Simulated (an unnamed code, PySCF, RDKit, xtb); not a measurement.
# BGe2H4F: a search for the lowest isomer, part 2 of 2

Given the formula BGe2H4F and nothing else, which arrangement of the atoms is the most stable in the gas at 200 K, and what are its properties?

xtb, the unnamed code and PySCF; isolated molecules. The steps go on from the part before.

## 11. c134ar at MP2/def2-TZVPP

input.yaml

```yaml
crystal:
  periodic: [false, false, false]
  atoms:
    - symbol: B
      position_ang: [-0.309955, -1.193560, 0.689368]
    - symbol: F
      position_ang: [-1.199494, -0.790539, -0.218571]
    - symbol: Ge
      position_ang: [0.703492, 0.100636, 1.994399]
    - symbol: Ge
      position_ang: [2.369739, 0.273012, 0.096827]
    - symbol: H
      position_ang: [-0.091820, -2.379723, 0.751851]
    - symbol: H
      position_ang: [1.953160, 1.579143, -0.639401]
    - symbol: H
      position_ang: [3.825251, 0.468601, 0.594171]
    - symbol: H
      position_ang: [2.400262, -0.851527, -0.973562]
basis:
  gaussian: {orbitals: def2-TZVPP}
correlation: {method: mp2, frozen_orbitals: {B: 1, F: 1, Ge: 9, H: 0}}
```

Launch:

```bash
$ dft run input.yaml --threads 2 --pin off --max-ram 4350MiB --events-out events.jsonl --progress --plain --runs-dir runs
```

Output, shortened:

```text
Warning: RAYON_NUM_THREADS=2 ignored (pool sized by the plan → 2); use --threads N
Functional definition: HF
  name "HF"
[...]
1350 factors; integrals over basis functions are off by at most 7.2e-4 eV
[...]
mean field -116389.73923180 eV, -4277.2440249700 hartree, gradient 1.6e-6 eV, S^2 0.000000; 0 other end points of the search recorded, 0 dependent functions left out; unrestricted orbitals would lower it
20 core orbitals not correlated: weight in the atoms' cores, before any rotation towards them, 1.000 or more for the frozen orbitals, at most 0.000 for the correlated occupied ones
reference -116389.73923180 eV, -4277.2440249700 hartree; 21, 21 occupied and 173, 173 virtual orbitals, 1350 factors
second order -22.76833896 eV of doubles, -0.00000000 eV of singles
Total energy: -116412.50757076 eV, -4278.0807459937 hartree
```

Run time: 4.2 s. Hardware: 2 threads of Intel Xeon 6975P-C (Granite Rapids), shared host.

## 12. c196 at CCSD(T)/def2-SVP

input.yaml

```yaml
crystal:
  periodic: [false, false, false]
  atoms:
    - {symbol: B, position_ang: [0.458399, -1.224614, -0.113265]}
    - {symbol: F, position_ang: [0.514950, 1.495137, -0.795825]}
    - {symbol: Ge, position_ang: [-0.311206, 0.679982, 0.796329]}
    - {symbol: Ge, position_ang: [-0.633501, -0.006782, -1.638038]}
    - {symbol: H, position_ang: [1.149177, -0.717918, 0.800122]}
    - {symbol: H, position_ang: [-1.758537, 0.735311, -0.568261]}
    - {symbol: H, position_ang: [1.322010, -1.372167, -0.947347]}
    - {symbol: H, position_ang: [-0.123582, -2.206368, 0.263884]}
basis:
  gaussian: {orbitals: def2-SVP}
correlation: {method: ccsd_t, frozen_orbitals: {B: 1, F: 1, Ge: 9, H: 0}}
```

Launch:

```bash
$ dft run input.yaml --threads 2 --pin off --max-ram 4350MiB --events-out events.jsonl --progress --plain --runs-dir runs
```

Output, shortened:

```text
Warning: RAYON_NUM_THREADS=2 ignored (pool sized by the plan → 2); use --threads N
[... 2 set-up lines as earlier in the session ...]
[...]
1108 factors; integrals over basis functions are off by at most 9.3e-4 eV
[...]
mean field -116369.87833014 eV, -4276.5141502960 hartree, gradient 1.4e-6 eV, S^2 0.000000; 0 other end points of the search recorded, 0 dependent functions left out
20 core orbitals not correlated: weight in the atoms' cores, before any rotation towards them, 1.000 or more for the frozen orbitals, at most 0.000 for the correlated occupied ones
reference -116369.87833014 eV, -4276.5141502960 hartree; 21, 21 occupied and 71, 71 virtual orbitals, 1108 factors
second order -20.14784130 eV of doubles, -0.00000000 eV of singles
cycle   1  -19.92285042 eV  change    2.2e-1 eV  update   1.3e-1
[...]
cycle  10  -20.70477101 eV  change    2.8e-5 eV  update   2.9e-5
perturbative correction -0.68612688 eV, -0.0252146977 hartree
Total energy: -116391.26922803 eV, -4277.3002512942 hartree
```

It took 8.1 s on 2 threads of Intel Xeon 6975P-C (Granite Rapids), shared host.

For c134ar the log finds that unrestricted Hartree-Fock orbitals lie lower, a sign to watch the closed-shell reference there.

## 13. The ranking

Energies in kcal/mol from c134ar; G adds the thermal terms to the CCSD(T)/def2-SVP + MP2/def2-TZVPP - MP2/def2-SVP energy.

```csv
label,SMILES,spin,B3LYP/6-31G*,HF/def2-SVP,MP2/def2-SVP,CCSD(T)/def2-SVP + MP2/def2-TZVPP - MP2/def2-SVP,G,share at equilibrium,T1
c134ar,F[BH][Ge][GeH3],singlet,0.0,0.0,0.0,0.0,0.0,80.9 %,0.013
c189a,[F][BH2]1[Ge]2[H][Ge]1[H]2 ‡,singlet,0.5,24.1,4.3,-0.5,0.6,19.1 %,0.013
c196,[BH3]1[Ge]2[F][GeH]12 ‡,singlet,0.4,28.7,8.5,3.6,5.1,< 0.1 %,0.014
```

‡ marks the bonded skeleton alone, with all bonds drawn single: no Lewis structure was assigned that passes a check against the bond lengths.

Lowest found: c134ar, `F[BH][Ge][GeH3]`, a singlet of point group C1. Bond lengths: B1–F2 1.333 Å, B1–Ge3 2.099 Å, Ge3–Ge4 2.531 Å, B1–H5 1.208 Å, Ge4–H6 1.556 Å, Ge4–H7 1.551 Å, Ge4–H8 1.553 Å. Angles: F2–B1–Ge3 124.0°, B1–Ge3–Ge4 83.9°, F2–B1–H5 116.9°, Ge3–B1–H5 119.1°, Ge3–Ge4–H6 103.6°, Ge3–Ge4–H7 112.7°, Ge3–Ge4–H8 118.7°, H6–Ge4–H7 107.3°, H6–Ge4–H8 106.7°, H7–Ge4–H8 107.1°.

```xyz
8

B    -0.3100   -1.1936    0.6894
F    -1.1995   -0.7905   -0.2186
Ge    0.7035    0.1006    1.9944
Ge    2.3697    0.2730    0.0968
H    -0.0918   -2.3797    0.7519
H     1.9532    1.5791   -0.6394
H     3.8253    0.4686    0.5942
H     2.4003   -0.8515   -0.9736
```

## 14. Density, orbitals and dipole (PBE0/def2-TZVPD)

input.yaml

```yaml
crystal:
  periodic: [false, false, false]
  atoms:
    - {symbol: B, position_ang: [-0.309955, -1.193560, 0.689368]}
    - {symbol: F, position_ang: [-1.199494, -0.790539, -0.218571]}
    - {symbol: Ge, position_ang: [0.703492, 0.100636, 1.994399]}
    - {symbol: Ge, position_ang: [2.369739, 0.273012, 0.096827]}
    - {symbol: H, position_ang: [-0.091820, -2.379723, 0.751851]}
    - {symbol: H, position_ang: [1.953160, 1.579143, -0.639401]}
    - {symbol: H, position_ang: [3.825251, 0.468601, 0.594171]}
    - {symbol: H, position_ang: [2.400262, -0.851527, -0.973562]}
basis:
  gaussian: {orbitals: def2-TZVPD}
hamiltonian: {xc: {name: PBE0}}
output: {forces: true, orbitals: {seedname: orbitals}}
```

Launch:

```bash
$ dft run input.yaml --threads 2 --pin off --max-ram 4350MiB --events-out events.jsonl --progress --plain --runs-dir runs
```

Output, shortened:

```text
Warning: RAYON_NUM_THREADS=2 ignored (pool sized by the plan → 2); use --threads N
Functional definition: PBE0
  name "PBE0"
[...]
1418 factors; their error is unknown
[...]
mean field -116478.36313575 eV, -4280.5008933686 hartree, gradient 2.0e-5 eV, S^2 0.000000; 0 other end points of the search recorded, 0 dependent functions left out
[...]
reference -116478.36317638 eV, -4280.5008948618 hartree; 41, 41 occupied and 180, 180 virtual orbitals, 1418 factors
[...]
Atom 3 at     2.369739     0.273012     0.096827 Å, force    -0.018349     0.005084    -0.054030 eV/Å
Atom 4 at    -0.091820    -2.379723     0.751851 Å, force     0.008389    -0.032935    -0.001280 eV/Å
Atom 5 at     1.953160     1.579143    -0.639401 Å, force     0.009729    -0.127254     0.110927 eV/Å
Atom 6 at     3.825251     0.468601     0.594171 Å, force    -0.166246    -0.029887    -0.002403 eV/Å
Atom 7 at     2.400262    -0.851527    -0.973562 Å, force    -0.025275     0.092606     0.131998 eV/Å
Dipole moment:     0.067183    -0.022577     0.186461 e Å
```

Run time: 5.4 s. Hardware: 2 threads of Intel Xeon 6975P-C (Granite Rapids), shared host; peak memory 0.74 GiB.

## 15. Frequencies after a tight-binding relaxation (GFN2-xTB)

start.xyz

```xyz
8
c134ar
B     -0.309955    -1.193560     0.689368
F     -1.199494    -0.790539    -0.218571
Ge     0.703492     0.100636     1.994399
Ge     2.369739     0.273012     0.096827
H     -0.091820    -2.379723     0.751851
H      1.953160     1.579143    -0.639401
H      3.825251     0.468601     0.594171
H      2.400262    -0.851527    -0.973562
```

Launch:

```bash
$ xtb start.xyz --gfn 2 --ohess tight
```

Output, shortened:

```text
[...]
         ::                     SUMMARY                     ::
         :::::::::::::::::::::::::::::::::::::::::::::::::::::
         :: total energy             -11.874737069395 Eh    ::
         :: gradient norm              0.000479041428 Eh/a0 ::
         :: HOMO-LUMO gap              1.894143713777 eV    ::
         ::.................................................::
         :: SCC energy               -11.921672413661 Eh    ::
         :: -> isotropic ES            0.021996518056 Eh    ::
         :: -> anisotropic ES          0.000548712529 Eh    ::
         :: -> anisotropic XC         -0.001508656889 Eh    ::
         :: -> dispersion             -0.004773780803 Eh    ::
         :: repulsion energy           0.046935344265 Eh    ::
         :: add. restraining           0.000000000000 Eh    ::
         :: total charge              -0.000000000000 e     ::
         :::::::::::::::::::::::::::::::::::::::::::::::::::::
[...]
          | TOTAL ENERGY              -11.874737069399 Eh   |
          | TOTAL ENTHALPY            -11.831179799956 Eh   |
          | TOTAL FREE ENERGY         -11.873901726545 Eh   |
          | GRADIENT NORM               0.000479034305 Eh/α |
[...]
```

## 16. Electronic excitations (TD-B3LYP/def2-SVPD)

An in-house driver calls PySCF's response routines at TD-B3LYP/def2-SVPD; it has no typed input.

Output:

```text
coarse grid: 35200 points
cycle   1  E = -4280.5359400370  dE = -1.172e+00  |g| = 6.507e-01  |ddm| = 3.123e+00
cycle   2  E = -4280.4548950550  dE =  8.104e-02  |g| = 9.666e-01  |ddm| = 1.490e+00
cycle   3  E = -4280.5911162626  dE = -1.362e-01  |g| = 1.443e-01  |ddm| = 8.756e-01
cycle   4  E = -4280.5940955888  dE = -2.979e-03  |g| = 1.968e-02  |ddm| = 1.209e-01
cycle   5  E = -4280.5941464885  dE = -5.090e-05  |g| = 5.510e-03  |ddm| = 3.193e-02
cycle   6  E = -4280.5941560406  dE = -9.552e-06  |g| = 1.515e-03  |ddm| = 1.126e-02
final grid: 70376 points
cycle   7  E = -4280.5940063858  dE =  6.183e-07  |g| = 2.016e-03  |ddm| = 6.970e-03
cycle   8  E = -4280.5940050422  dE =  1.344e-06  |g| = 2.833e-03  |ddm| = 7.748e-03
cycle   9  E = -4280.5940080424  dE = -3.000e-06  |g| = 2.516e-04  |ddm| = 4.289e-03
cycle  10  E = -4280.5940080524  dE = -9.912e-09  |g| = 3.848e-05  |ddm| = 2.504e-04
cycle  11  E = -4280.5940080526  dE = -2.228e-10  |g| = 5.763e-06  |ddm| = 3.961e-05
converged SCF energy = -4280.5940080526

Static polarisability (au): isotropic 90.196, principal 68.727 89.648 112.212

Singlet excitations
state   eV       nm        f      main configurations
  1   1.9889    623.4   0.00414   H->L 0.99
  2   2.4984    496.3   0.00042   H-1->L 0.99
  3   4.0184    308.5   0.00251   H->L+1 0.93
  4   4.9244    251.8   0.00708   H-2->L 0.84
  5   4.9480    250.6   0.05722   H-1->L+1 0.61, H-2->L 0.14, H-3->L 0.13
  6   5.1730    239.7   0.04100   H-3->L 0.74, H->L+2 0.11, H-1->L+1 0.10
  7   5.4699    226.7   0.12881   H->L+2 0.68, H-1->L+2 0.13, H-1->L+1 0.08
  8   5.9308    209.1   0.01835   H->L+3 0.95

Triplet excitations (Tamm-Dancoff, eV): 1.2207 1.9643 3.4663
```

The roots found:

```csv
excited state,energy (eV),strength
1,1.989,0.0041
2,2.498,0.0004
3,4.018,0.0025
4,4.924,0.0071
5,4.948,0.0572
6,5.173,0.0410
7,5.470,0.1288
8,5.931,0.0184
```

## 17. NMR shieldings (GIAO PBE0/pcSseg-1)

An in-house driver calls PySCF's response routines at GIAO PBE0/pcSseg-1; it has no typed input.

Output:

```text
coarse grid: 35200 points
cycle   1  E = -4279.8980943081  dE = -1.312e+00  |g| = 1.201e+00  |ddm| = 2.772e+00
cycle   2  E = -4279.8225623879  dE =  7.553e-02  |g| = 1.301e+00  |ddm| = 1.461e+00
cycle   3  E = -4279.9885630783  dE = -1.660e-01  |g| = 2.273e-01  |ddm| = 9.922e-01
cycle   4  E = -4279.9956345611  dE = -7.071e-03  |g| = 7.304e-02  |ddm| = 1.741e-01
cycle   5  E = -4279.9962049560  dE = -5.704e-04  |g| = 6.625e-03  |ddm| = 4.849e-02
cycle   6  E = -4279.9962130826  dE = -8.127e-06  |g| = 2.426e-03  |ddm| = 1.098e-02
final grid: 70376 points
cycle   7  E = -4279.9961055624  dE =  8.065e-07  |g| = 2.962e-03  |ddm| = 8.293e-03
cycle   8  E = -4279.9961039916  dE =  1.571e-06  |g| = 3.909e-03  |ddm| = 9.568e-03
cycle   9  E = -4279.9961089428  dE = -4.951e-06  |g| = 3.768e-04  |ddm| = 4.892e-03
cycle  10  E = -4279.9961089645  dE = -2.166e-08  |g| = 4.139e-05  |ddm| = 3.544e-04
cycle  11  E = -4279.9961089648  dE = -2.929e-10  |g| = 7.290e-06  |ddm| = 3.910e-05
converged SCF energy = -4279.9961089648

GIAO shielding tensors (ppm)
atom      isotropic    diamagn.    paramagn.     s11        s22        s33       span
  0 B       15.590     186.008    -170.418    -93.672     54.314     86.128    179.800
  1 F      123.504     470.599    -347.095   -153.848     84.102    440.257    594.104
  2 Ge   -1061.957    2757.179   -3819.136  -3580.610  -1450.350   1845.090   5425.701
  3 Ge    1624.479    2756.498   -1132.019   1512.051   1672.556   1688.829    176.778
  4 H       23.201      27.533      -4.332     17.162     23.679     28.762     11.600
  5 H       27.124      28.036      -0.912     20.416     23.188     37.768     17.352
  6 H       26.268      27.615      -1.347     20.409     21.925     36.471     16.062
  7 H       26.336      27.880      -1.544     20.614     22.371     36.022     15.408
```

Isotropic shieldings, averaged over atoms that the bond graph makes equivalent (absolute, not shifts):

```csv
atoms,shielding (ppm)
B1,15.6
F2,123.5
Ge3,-1062.0
Ge4,1624.5
H5,23.20
"H6, H7, H8",26.58
```

## 18. The cation at the same geometry (PBE0/def2-TZVPD)

input.yaml

```yaml
crystal:
  periodic: [false, false, false]
  atoms:
    - symbol: B
      position_ang: [-0.309955, -1.193560, 0.689368]
    - symbol: F
      position_ang: [-1.199494, -0.790539, -0.218571]
    - symbol: Ge
      position_ang: [0.703492, 0.100636, 1.994399]
    - symbol: Ge
      position_ang: [2.369739, 0.273012, 0.096827]
    - symbol: H
      position_ang: [-0.091820, -2.379723, 0.751851]
    - symbol: H
      position_ang: [1.953160, 1.579143, -0.639401]
    - symbol: H
      position_ang: [3.825251, 0.468601, 0.594171]
    - symbol: H
      position_ang: [2.400262, -0.851527, -0.973562]
basis:
  gaussian: {orbitals: def2-TZVPD}
total_charge: 1
magnetization: {spin_polarized: true, initial_magnetization: 1}
hamiltonian: {xc: {name: PBE0}}
```

Launch:

```bash
$ dft run input.yaml --threads 2 --pin off --max-ram 4350MiB --events-out events.jsonl --progress --plain --runs-dir runs
```

Output, shortened:

```text
Warning: RAYON_NUM_THREADS=2 ignored (pool sized by the plan → 2); use --threads N
[... 2 set-up lines as earlier in the session ...]
[...]
1418 factors; their error is unknown
[...]
mean field -116469.69557303 eV, -4280.1823663137 hartree, gradient 2.5e-5 eV, S^2 0.757202; 4 other end points of the search recorded, 0 dependent functions left out
reference -116469.69561290 eV, -4280.1823677790 hartree; 41, 40 occupied and 180, 181 virtual orbitals, 1418 factors
Total energy: -116469.69561290 eV, -4280.1823677790 hartree
```

Run time: 13 s. Hardware: 2 threads of Intel Xeon 6975P-C (Granite Rapids), shared host; peak memory 0.96 GiB.

Difference from the parent: 8.67 eV.

## 19. The anion at the same geometry (PBE0/def2-TZVPD)

input.yaml

```yaml
crystal:
  periodic: [false, false, false]
  atoms:
    - {symbol: B, position_ang: [-0.309955, -1.193560, 0.689368]}
    - {symbol: F, position_ang: [-1.199494, -0.790539, -0.218571]}
    - {symbol: Ge, position_ang: [0.703492, 0.100636, 1.994399]}
    - {symbol: Ge, position_ang: [2.369739, 0.273012, 0.096827]}
    - {symbol: H, position_ang: [-0.091820, -2.379723, 0.751851]}
    - {symbol: H, position_ang: [1.953160, 1.579143, -0.639401]}
    - {symbol: H, position_ang: [3.825251, 0.468601, 0.594171]}
    - {symbol: H, position_ang: [2.400262, -0.851527, -0.973562]}
basis:
  gaussian: {orbitals: def2-TZVPD}
total_charge: -1
magnetization: {spin_polarized: true, initial_magnetization: 1}
hamiltonian: {xc: pbe0}
scf: {lower_state_search: "off"}
```

Launch:

```bash
$ dft run input.yaml --threads 2 --pin off --max-ram 4350MiB --events-out events.jsonl --progress --plain --runs-dir runs
```

Output, shortened:

```text
Warning: RAYON_NUM_THREADS=2 ignored (pool sized by the plan → 2); use --threads N
[... 2 set-up lines as earlier in the session ...]
[...]
1418 factors; their error is unknown
[...]
mean field -116479.99816944 eV, -4280.5609797486 hartree, gradient 7.2e-6 eV, S^2 0.755422; 0 other end points of the search recorded, 0 dependent functions left out
reference -116479.99821401 eV, -4280.5609813862 hartree; 42, 41 occupied and 179, 180 virtual orbitals, 1418 factors
Total energy: -116479.99821401 eV, -4280.5609813862 hartree
Checks for a lower state left out: stability, starts, cluster_reference, orbital_swaps, neighbouring_geometries, increment
```

Run time: 4.8 s. Hardware: 2 threads of Intel Xeon 6975P-C (Granite Rapids), shared host; peak memory 0.83 GiB.

Parent less the species with the added electron: 1.64 eV.

## 20. The triplet at the same geometry (PBE0/def2-TZVPD)

input.yaml

```yaml
basis:
  gaussian:
    orbitals: def2-TZVPD
crystal:
  periodic: [false, false, false]
  atoms:
    - symbol: B
      position_ang: [-0.309955, -1.193560, 0.689368]
    - symbol: F
      position_ang: [-1.199494, -0.790539, -0.218571]
    - symbol: Ge
      position_ang: [0.703492, 0.100636, 1.994399]
    - symbol: Ge
      position_ang: [2.369739, 0.273012, 0.096827]
    - symbol: H
      position_ang: [-0.091820, -2.379723, 0.751851]
    - symbol: H
      position_ang: [1.953160, 1.579143, -0.639401]
    - symbol: H
      position_ang: [3.825251, 0.468601, 0.594171]
    - symbol: H
      position_ang: [2.400262, -0.851527, -0.973562]
hamiltonian:
  xc: {name: PBE0}
magnetization:
  spin_polarized: true
  initial_magnetization: 2
```

Launch:

```bash
$ dft run input.yaml --threads 2 --pin off --max-ram 4350MiB --events-out events.jsonl --progress --plain --runs-dir runs
```

Output, shortened:

```text
Warning: RAYON_NUM_THREADS=2 ignored (pool sized by the plan → 2); use --threads N
[... 2 set-up lines as earlier in the session ...]
[...]
1418 factors; their error is unknown
[...]
mean field -116477.18371222 eV, -4280.4575503533 hartree, gradient 4.2e-5 eV, S^2 2.008780; 2 other end points of the search recorded, 0 dependent functions left out
reference -116477.18375289 eV, -4280.4575518477 hartree; 42, 40 occupied and 179, 181 virtual orbitals, 1418 factors
Total energy: -116477.18375289 eV, -4280.4575518477 hartree
```

Run time: 11 s. Hardware: 2 threads of Intel Xeon 6975P-C (Granite Rapids), shared host; peak memory 0.96 GiB.

It lies 1.18 eV above the singlet.

## 21. Results

What follows sums up all 2 parts.

| quantity | value |
| --- | --- |
| lowest structure found | F[BH][Ge][GeH3], singlet, C1 |
| next finalist | [F][BH2]1[Ge]2[H][Ge]1[H]2 ‡, singlet, 0.6 kcal/mol higher in G |
| share at equilibrium, among the finalists | 80.9 % |
| funnel | 82 starts, 65 minima at GFN2-xTB, 20 screening runs, 3 rescued, 5 relaxed, 3 ranked |
| harmonic wavenumbers, lowest and highest (B3LYP/6-31G*) | 54 and 2552 cm⁻¹ |
| rotational constants, same geometry | 0.1043, 0.0531, 0.03691 cm⁻¹ |
| dipole moment (PBE0/def2-TZVPD) | 0.96 D |
| HOMO energy (PBE0/def2-TZVPD) | -6.74 eV |
| LUMO energy (PBE0/def2-TZVPD) | -3.34 eV |
| HOMO–LUMO gap (PBE0/def2-TZVPD) | 3.40 eV |
| lowest excitation (TD-B3LYP/def2-SVPD) | 1.99 eV (f = 0.004) |
| strongest of the states computed, same level | 5.47 eV (f = 0.129) |
| lowest triplet excitation, same level, Tamm-Dancoff | 1.22 eV |
| vertical ionisation energy | 8.67 eV |
| vertical electron affinity | 1.64 eV |
| vertical triplet less singlet | +1.18 eV |

What this shows: The search ends on `F[BH][Ge][GeH3]`. Its margin of 0.6 kcal/mol is inside the likely error of CCSD(T)/def2-SVP + MP2/def2-TZVPP - MP2/def2-SVP with harmonic terms (about 1.5 kcal/mol), so the order of the first two is not settled. The thermal terms turn the order: in electronic energy alone `[F][BH2]1[Ge]2[H][Ge]1[H]2` ‡ is lowest. 18 minima inside the window were never screened. The search is not exhaustive (a finite list of starts, one conformer a finalist), so a lower isomer can't be ruled out. Patterns outside the rules of the enumeration were met only by chance. The lowest isomer need not be the one that is made and kept in a bottle, which depends on barriers.

‡ marks the bonded skeleton alone, with all bonds drawn single: no Lewis structure was assigned that passes a check against the bond lengths.
